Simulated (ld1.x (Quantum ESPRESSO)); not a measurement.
# A TM potential for indium, from input to tests

Do these settings give a usable potential? It is generated, then checked for transferability, scattering, ghosts and hardness.

The numbers are computed with ld1.x (Quantum ESPRESSO) 7.5 (PBE, scalar-relativistic, spin-unpolarised reference atom).

## (1) The atom and the settings

The settings as typed:

```
element                 : indium (In, Z = 49)
type                    : norm-conserving Troullier–Martins (Kleinman–Bylander form)
frozen core             : [Kr] 4d10
valence charge          : 3
reference configuration : 5s2 5p0 (charge +1)
partial waves           : 5s (bound): rc 1.90 bohr; 5p (bound, empty): rc 1.85 bohr
local potential         : the p channel
core correction         : not asked for
```

An earlier all-electron run gives the scale for the radii.

All-electron outer shells of the reference configuration (PBE, scalar-relativistic, ld1.x):

| shell | level (eV) | outermost node (bohr) | outermost maximum (bohr) |
| --- | --- | --- | --- |
| 4d | -26.07 | 0.40 | 0.94 |
| 5s | -14.92 | 1.02 | 2.11 |
| 5p | -8.43 | 1.14 | 2.64 |
| 5d | -2.58 | 1.57 | 4.99 |

## (2) Generating the potential

The input, In.in:

```
 &input
   title='In', zed=49., rel=1, dft='PBE', iswitch=3,
   config='[Kr] 4d10 5s2 5p0',
   nld=2, rlderiv=2.05, eminld=-3.0, emaxld=5.0, deld=0.02
 /
 &inputp
   pseudotype=2, tm=.true., lloc=1,
   nlcc=.false.,
   file_pseudopw='In.UPF', file_wfcaegen='ae.wfc', file_wfcncgen='nc.wfc', file_beta='beta', file_chi='chi'
 /
2
5S  1  0   2.00   0.00  1.90  1.90  0.0
5P  2  1   0.00   0.00  1.85  1.85  0.0
 &test
   configts(1)='5s2 5p0'
 /
```

The run is started by

```console
$ ld1.x < In.in > In.out
```

The output, In.out (without the banner and most projector matrices):

```text
     Program LD1 v.7.5
     --------------------------- All-electron run ----------------------------

     In
     scalar relativistic calculation

     atomic number is 49.00
     dft =PBE   lsd =0 sic =0 latt =0  beta=0.20 tr2=1.0E-14
     Exchange-correlation= PBE
                           (   1   4   3   4   0   0   0)
     mesh =1241 r(mesh) = 100.30140 a.u. xmin = -7.00 dx = 0.01250
     1 Ry =  13.60569312 eV, c = 137.03599908

     n l     nl                  e(Ry)          e(Ha)          e(eV)
     1 0     1S 1( 2.00)     -2040.4618     -1020.2309    -27761.8971
     2 0     2S 1( 2.00)      -305.9826      -152.9913     -4163.1056
     2 1     2P 1( 6.00)      -274.6867      -137.3433     -3737.3027
     3 0     3S 1( 2.00)       -58.5072       -29.2536      -796.0309
     3 1     3P 1( 6.00)       -48.2591       -24.1295      -656.5983
     4 0     4S 1( 2.00)        -9.3434        -4.6717      -127.1231
     4 1     4P 1( 6.00)        -6.2914        -3.1457       -85.5983
     3 2     3D 1(10.00)       -32.3522       -16.1761      -440.1735
     4 2     4D 1(10.00)        -1.9163        -0.9582       -26.0728
     5 0     5S 1( 2.00)        -1.0969        -0.5485       -14.9247
     5 1     5P 1( 0.00)        -0.6197        -0.3098        -8.4313

     final scf error:  8.9E-15 reached in  26 iterations

     Etot =  -11762.883901 Ry,   -5881.441951 Ha, -160042.188604 eV

     Ekin =   12260.741997 Ry,    6130.370998 Ha,  166815.893070 eV
     Encl =  -28416.073861 Ry,  -14208.036930 Ha, -386620.380710 eV
     Eh   =    4711.107852 Ry,    2355.553926 Ha,   64097.887702 eV
     Exc  =    -318.659889 Ry,    -159.329945 Ha,   -4335.588665 eV

     normalization and overlap integrals

     s(1S/1S) =  1.000000  <r> =   0.0297  <r2> =    0.0012  r(max) =   0.0192
     s(2S/2S) =  1.000000  <r> =   0.1285  <r2> =    0.0195  r(max) =   0.1090
     s(2P/2P) =  1.000000  <r> =   0.1122  <r2> =    0.0154  r(max) =   0.0870
     s(3S/3S) =  1.000000  <r> =   0.3486  <r2> =    0.1390  r(max) =   0.3153
     s(3P/3P) =  1.000000  <r> =   0.3471  <r2> =    0.1399  r(max) =   0.3075
     s(4S/4S) =  1.000000  <r> =   0.8481  <r2> =    0.8144  r(max) =   0.7658
     s(4P/4P) =  1.000000  <r> =   0.9219  <r2> =    0.9726  r(max) =   0.8152
     s(3D/3D) =  1.000000  <r> =   0.3243  <r2> =    0.1250  r(max) =   0.2581
     s(4D/4D) =  1.000000  <r> =   1.1783  <r2> =    1.6645  r(max) =   0.9354
     s(5S/5S) =  1.000000  <r> =   2.4822  <r2> =    7.0059  r(max) =   2.1079
     s(5P/5P) =  1.000000  <r> =   3.1915  <r2> =   11.6886  r(max) =   2.6397

     ------------------------ End of All-electron run ------------------------

     --------------------- Generating NC pseudopotential ---------------------

      Generating local pot.: lloc=1, matching radius rcloc =   1.8500

      Wfc   5S  rcut= 1.884  Using Troullier-Martins method

     ------------------- End of pseudopotential generation -------------------

     [... the all-electron block is printed once more ...]


     Computing logarithmic derivative in   2.04306
     Computing logarithmic derivative in   2.04306
     Computing the partial wave expansion
     R is outside the sphere for l=    0 j= 0.00
       no projector for channel:   1

     ---------------------- Testing the pseudopotential ----------------------

     In
     scalar relativistic calculation

     atomic number is 49.00   valence charge is  3.00
     dft =PBE   lsd =0 sic =0 latt =0  beta=0.20 tr2=1.0E-14
     mesh =1241 r(mesh) = 100.30140 xmin = -7.00 dx = 0.01250

     n l     nl             e AE (Ry)        e PS (Ry)    De AE-PS (Ry)
     1 0     5S   1( 2.00)       -1.09694       -1.09695        0.00000
     2 1     5P   1( 0.00)       -0.61969       -0.61968       -0.00001

     eps = 2.1E-16  iter =  6

     Etot =  -11762.883901 Ry,   -5881.441951 Ha, -160042.188604 eV
     Etotps =    -3.409836 Ry,      -1.704918 Ha,     -46.393176 eV

     Ekin =       0.899929 Ry,       0.449965 Ha,      12.244158 eV
     Encl =      -4.559798 Ry,      -2.279899 Ha,     -62.039217 eV
     Ehrt =       1.448960 Ry,       0.724480 Ha,      19.714104 eV
     Ecxc =      -0.816662 Ry,      -0.408331 Ha,     -11.111254 eV
     Epseu=      -0.382264 Ry,      -0.191132 Ha,      -5.200967 eV

     ---------------------- End of pseudopotential test ----------------------
```

It took 1.2 s on 1 thread, shared host. (Generation and the later configuration tests together.)

Partial waves on a coarse radial grid (AE all-electron, PS pseudo):

```
r (bohr)    5s AE   5s PS    5p AE   5p PS
   0.095  -0.1418  0.0145  -0.0792  0.0059
   0.190   0.1316  0.0295   0.1184  0.0225
   0.285   0.2097  0.0453   0.1519  0.0472
   0.380   0.0469  0.0627   0.0401  0.0759
   0.475  -0.1594  0.0820  -0.1010  0.1043
   0.570  -0.2978  0.1038  -0.2062  0.1287
   0.665  -0.3425  0.1289  -0.2566  0.1471
   0.760  -0.3069  0.1578  -0.2563  0.1596
   0.855  -0.2172  0.1913  -0.2179  0.1677
   0.950  -0.0981  0.2300  -0.1547  0.1742
   1.045   0.0315  0.2742  -0.0779  0.1819
   1.140   0.1590  0.3240   0.0042  0.1936
   1.235   0.2770  0.3787   0.0864  0.2117
   1.330   0.3812  0.4369   0.1650  0.2380
   1.425   0.4702  0.4962   0.2379  0.2735
   1.520   0.5438  0.5535   0.3042  0.3173
   1.615   0.6027  0.6052   0.3633  0.3663
   1.710   0.6480  0.6483   0.4153  0.4155
   1.805   0.6811  0.6811   0.4601  0.4601
   1.900   0.7035  0.7035   0.4984  0.4984
   1.995   0.7166  0.7166   0.5303  0.5303
   2.090   0.7217  0.7217   0.5565  0.5565
   2.185   0.7200  0.7200   0.5774  0.5774
   2.280   0.7125  0.7125   0.5933  0.5933
   2.375   0.7003  0.7003   0.6048  0.6048
   2.470   0.6843  0.6843   0.6124  0.6124
```

## (3) Configuration tests

The input, In.test.in:

```
 &input
   title='In', zed=49., rel=1, dft='PBE', iswitch=2,
   config='[Kr] 4d10 5s2 5p0'
 /
 &test
   file_pseudo='In.UPF', nconf=8,
   configts(1)='5s2 5p0',
   configts(2)='5s2 5p1',
   configts(3)='5s1 5p0',
   configts(4)='5s2 5p0.5',
   configts(5)='5s1 5p2',
   configts(6)='5s1 5p1',
   configts(7)='5s0 5p3',
   configts(8)='5s2 5p1.3'
 /
```

The run is started by

```console
$ ld1.x < In.test.in > In.test.out
```

In.test.out, the pseudopotential blocks:

```text
     ---------------------- Testing the pseudopotential ----------------------

     In
     scalar relativistic calculation

     atomic number is 49.00   valence charge is  3.00
     dft =PBE   lsd =0 sic =0 latt =0  beta=0.20 tr2=1.0E-14
     mesh =1241 r(mesh) = 100.30140 xmin = -7.00 dx = 0.01250

     n l     nl             e AE (Ry)        e PS (Ry)    De AE-PS (Ry)
     1 0     5S   1( 2.00)       -1.09694       -1.09695        0.00000
     2 1     5P   1( 0.00)       -0.61969       -0.61968       -0.00001

     eps = 4.6E-16  iter =  6

     Etot =  -11762.883901 Ry,   -5881.441951 Ha, -160042.188603 eV
     Etotps =    -3.409836 Ry,      -1.704918 Ha,     -46.393176 eV

     Ekin =       0.899929 Ry,       0.449965 Ha,      12.244158 eV
     Encl =      -4.559798 Ry,      -2.279899 Ha,     -62.039217 eV
     Ehrt =       1.448960 Ry,       0.724480 Ha,      19.714104 eV
     Ecxc =      -0.816662 Ry,      -0.408331 Ha,     -11.111254 eV
     Epseu=      -0.382264 Ry,      -0.191132 Ha,      -5.200967 eV

     ---------------------- End of pseudopotential test ----------------------

     ---------------------- Testing the pseudopotential ----------------------

     In
     [...]
     n l     nl             e AE (Ry)        e PS (Ry)    De AE-PS (Ry)
     1 0     5S   1( 2.00)       -0.60349       -0.60412        0.00062
     2 1     5P   1( 1.00)       -0.18511       -0.18978        0.00467

     eps = 8.0E-15  iter = 22

     Etot =  -11763.278081 Ry,   -5881.639040 Ha, -160047.551690 eV
     Etotps =    -3.807502 Ry,      -1.903751 Ha,     -51.803707 eV
     dEtot_ae =      -0.394180 Ry
     dEtot_ps =      -0.397667 Ry,   Delta E=       0.003487 Ry

     [...]
     ---------------------- End of pseudopotential test ----------------------

     ---------------------- Testing the pseudopotential ----------------------

     In
     [...]
     n l     nl             e AE (Ry)        e PS (Ry)    De AE-PS (Ry)
     1 0     5S   1( 1.00)       -1.73982       -1.71996       -0.01986  !
     2 1     5P   1( 0.00)       -1.19185       -1.17554       -0.01631  !

     eps = 2.3E-15  iter = 12

     Etot =  -11761.470178 Ry,   -5880.735089 Ha, -160022.953921 eV
     Etotps =    -2.002566 Ry,      -1.001283 Ha,     -27.246293 eV
     dEtot_ae =       1.413723 Ry
     dEtot_ps =       1.407270 Ry,   Delta E=       0.006453 Ry

     [...]
     ---------------------- End of pseudopotential test ----------------------

     ---------------------- Testing the pseudopotential ----------------------

     In
     [...]
     n l     nl             e AE (Ry)        e PS (Ry)    De AE-PS (Ry)
     1 0     5S   1( 2.00)       -0.83741       -0.83866        0.00125
     2 1     5P   1( 0.50)       -0.39025       -0.39415        0.00390

     eps = 6.3E-15  iter = 31

     Etot =  -11763.135469 Ry,   -5881.567734 Ha, -160045.611355 eV
     Etotps =    -3.662602 Ry,      -1.831301 Ha,     -49.832241 eV
     dEtot_ae =      -0.251568 Ry
     dEtot_ps =      -0.252767 Ry,   Delta E=       0.001199 Ry

     [...]
     ---------------------- End of pseudopotential test ----------------------

     ---------------------- Testing the pseudopotential ----------------------

     In
     [...]
     n l     nl             e AE (Ry)        e PS (Ry)    De AE-PS (Ry)
     1 0     5S   1( 1.00)       -0.67620       -0.67132       -0.00488
     2 1     5P   1( 2.00)       -0.23658       -0.24220        0.00562  !

     eps = 4.5E-15  iter = 41

     Etot =  -11762.848787 Ry,   -5881.424393 Ha, -160041.710847 eV
     Etotps =    -3.385128 Ry,      -1.692564 Ha,     -46.057012 eV
     dEtot_ae =       0.035114 Ry
     dEtot_ps =       0.024708 Ry,   Delta E=       0.010407 Ry

     [...]
     ---------------------- End of pseudopotential test ----------------------

     ---------------------- Testing the pseudopotential ----------------------

     In
     [...]
     n l     nl             e AE (Ry)        e PS (Ry)    De AE-PS (Ry)
     1 0     5S   1( 1.00)       -1.16920       -1.16405       -0.00515  !
     2 1     5P   1( 1.00)       -0.67724       -0.68212        0.00488

     eps = 6.5E-15  iter = 41

     Etot =  -11762.399329 Ry,   -5881.199664 Ha, -160035.595654 eV
     Etotps =    -2.929725 Ry,      -1.464863 Ha,     -39.860944 eV
     dEtot_ae =       0.484573 Ry
     dEtot_ps =       0.480110 Ry,   Delta E=       0.004463 Ry

     [...]
     ---------------------- End of pseudopotential test ----------------------

     ---------------------- Testing the pseudopotential ----------------------

     In
     [...]
     n l     nl             e AE (Ry)        e PS (Ry)    De AE-PS (Ry)
     1 0     5S   1( 0.00)       -0.73951       -0.72004       -0.01946  !
     2 1     5P   1( 3.00)       -0.28182       -0.28616        0.00434

     eps = 8.9E-16  iter = 21

     Etot =  -11762.399986 Ry,   -5881.199993 Ha, -160035.604596 eV
     Etotps =    -2.952490 Ry,      -1.476245 Ha,     -40.170678 eV
     dEtot_ae =       0.483916 Ry
     dEtot_ps =       0.457345 Ry,   Delta E=       0.026570 Ry

     [...]
     ---------------------- End of pseudopotential test ----------------------

     ---------------------- Testing the pseudopotential ----------------------

     In
     [...]
     n l     nl             e AE (Ry)        e PS (Ry)    De AE-PS (Ry)
     1 0     5S   1( 2.00)       -0.48053       -0.47997       -0.00056
     2 1     5P   1( 1.30)       -0.07809       -0.08204        0.00395

     eps = 8.7E-15  iter = 23

     Etot =  -11763.317192 Ry,   -5881.658596 Ha, -160048.083822 eV
     Etotps =    -3.847931 Ry,      -1.923966 Ha,     -52.353775 eV
     dEtot_ae =      -0.433291 Ry
     dEtot_ps =      -0.438096 Ry,   Delta E=       0.004805 Ry

     [...]
     ---------------------- End of pseudopotential test ----------------------
```

Excitation and ionisation energies from 5s2 5p0, with the error of the potential.

```csv
valence configuration,charge,ΔE all-electron (eV),error AE − PS (meV)
5s2 5p1,0,-5.363,+47
5s1 5p0,+2,19.235,+88
5s2 5p0.5,+0.5,-3.423,+16
5s1 5p2,0,0.478,+142
5s1 5p1,+1,6.593,+61
5s0 5p3,0,6.584,+362
5s2 5p1.3,-0.3,-5.895,+65
```

## (4) Scattering by logarithmic derivatives

Taken from the files of the generation run. The phase is arctan(r·u′/u) with u = r·R, unwrapped, with energies in Ry. A pole is an energy at which the radial function vanishes at the test radius. The pseudo phase is shifted by a multiple of π to meet the all-electron one at the reference energy. Levels narrower than the energy grid can be missing from the poles. The last column is the largest difference on the grid between −1 and +1 Ry.

| channel | radius (bohr) | reference (Ry) | poles AE | poles PS | window around the reference with phases within 0.05 rad (Ry) | largest difference near zero (rad) |
| --- | --- | --- | --- | --- | --- | --- |
| s | 2.04 | -1.10 | 3.51 | 3.48 | the whole range | 0.001 |
| p | 2.04 | -0.62 | none | 2.10 | below 0.1 | 0.242 |

Phases (rad) along the scan:

```csv
E (Ry),p AE,p PS,s AE,s PS
-3.00,1.253,1.234,1.124,1.123
-2.52,1.214,1.198,1.035,1.034
-2.04,1.163,1.150,0.890,0.889
-1.56,1.092,1.083,0.632,0.631
-1.08,0.985,0.981,0.155,0.155
-0.60,0.809,0.809,-0.475,-0.475
-0.12,0.497,0.478,-0.922,-0.923
0.36,-0.028,-0.153,-1.163,-1.164
0.84,-0.599,-0.841,-1.300,-1.301
1.32,-0.967,-1.235,-1.387,-1.388
1.80,-1.172,-1.462,-1.447,-1.448
2.28,-1.295,-1.636,-1.492,-1.493
2.76,-1.375,-1.834,-1.527,-1.528
3.24,-1.432,-2.187,-1.556,-1.558
3.72,-1.475,-3.031,-1.582,-1.583
4.20,-1.509,-3.890,-1.604,-1.607
4.68,-1.537,-4.231,-1.626,-1.629
```

## (5) Plane-wave convergence, by spherical Bessel functions

A separate test, outside the generator: the pseudo-atom's Hamiltonian at the reference potential is diagonalised in spherical Bessel functions j_l(qr) that vanish at 20 bohr, with q² up to the cutoff.

All-electron valence levels (Ry): 5s -1.0969, 5p -0.6197. The lowest levels of each channel (Ry) by cutoff; the last column sums, over occupied levels, occupation times the distance from the level at 400 Ry. A positive value at high cutoff is not a bound level.

```csv
cutoff (Ry),s #1,s #2,p #1,d #1,f #1,Σ f·Δε (mRy)
8,-4.4894,-1.0857,-0.5888,-0.2165,-0.0525,22.4
12,-8.3181,-1.0873,-0.5911,-0.2179,-0.0525,19.3
18,-10.8585,-1.0930,-0.5965,-0.2183,-0.0525,7.8
30,-11.3037,-1.0964,-0.6170,-0.2187,-0.0525,1.1
40,-11.3105,-1.0966,-0.6193,-0.2191,-0.0525,0.6
50,-11.3121,-1.0969,-0.6194,-0.2191,-0.0525,0.1
400,-11.3339,-1.0969,-0.6197,-0.2192,-0.0525,0.0
```

The sum stays within 10 mRy from 18 Ry and within 1 mRy from 40 Ry. The sum leaves out empty levels, which can need more. Ghost test: ghost state, bound below the all-electron valence or empty levels of the same l: s at -154.2 eV.

## (6) Results

```
                                                quantity                  value
               cutoffs for 10 and 1 mRy, occupied levels        18 Ry and 40 Ry
                                            bound ghosts        s at -154.21 eV
                            largest test error (AE − PS)  +362 meV, for 5s0 5p3
largest phase difference near zero energy, channels read              0.242 rad
```

In words: It has a bound ghost (s), a state that the atom doesn't have, and that rules the file out. By total energies transferability is poor: the largest error is 362 meV on 6.6 eV, for 5s0 5p3. The potential is soft on the atom at that tolerance: the looser tolerance needs 18 Ry. That counts occupied waves only; other projectors can need more. Of the channels read, p scatters worst near zero energy, by up to 0.24 rad. All of this concerns the isolated atom, not yet a solid.
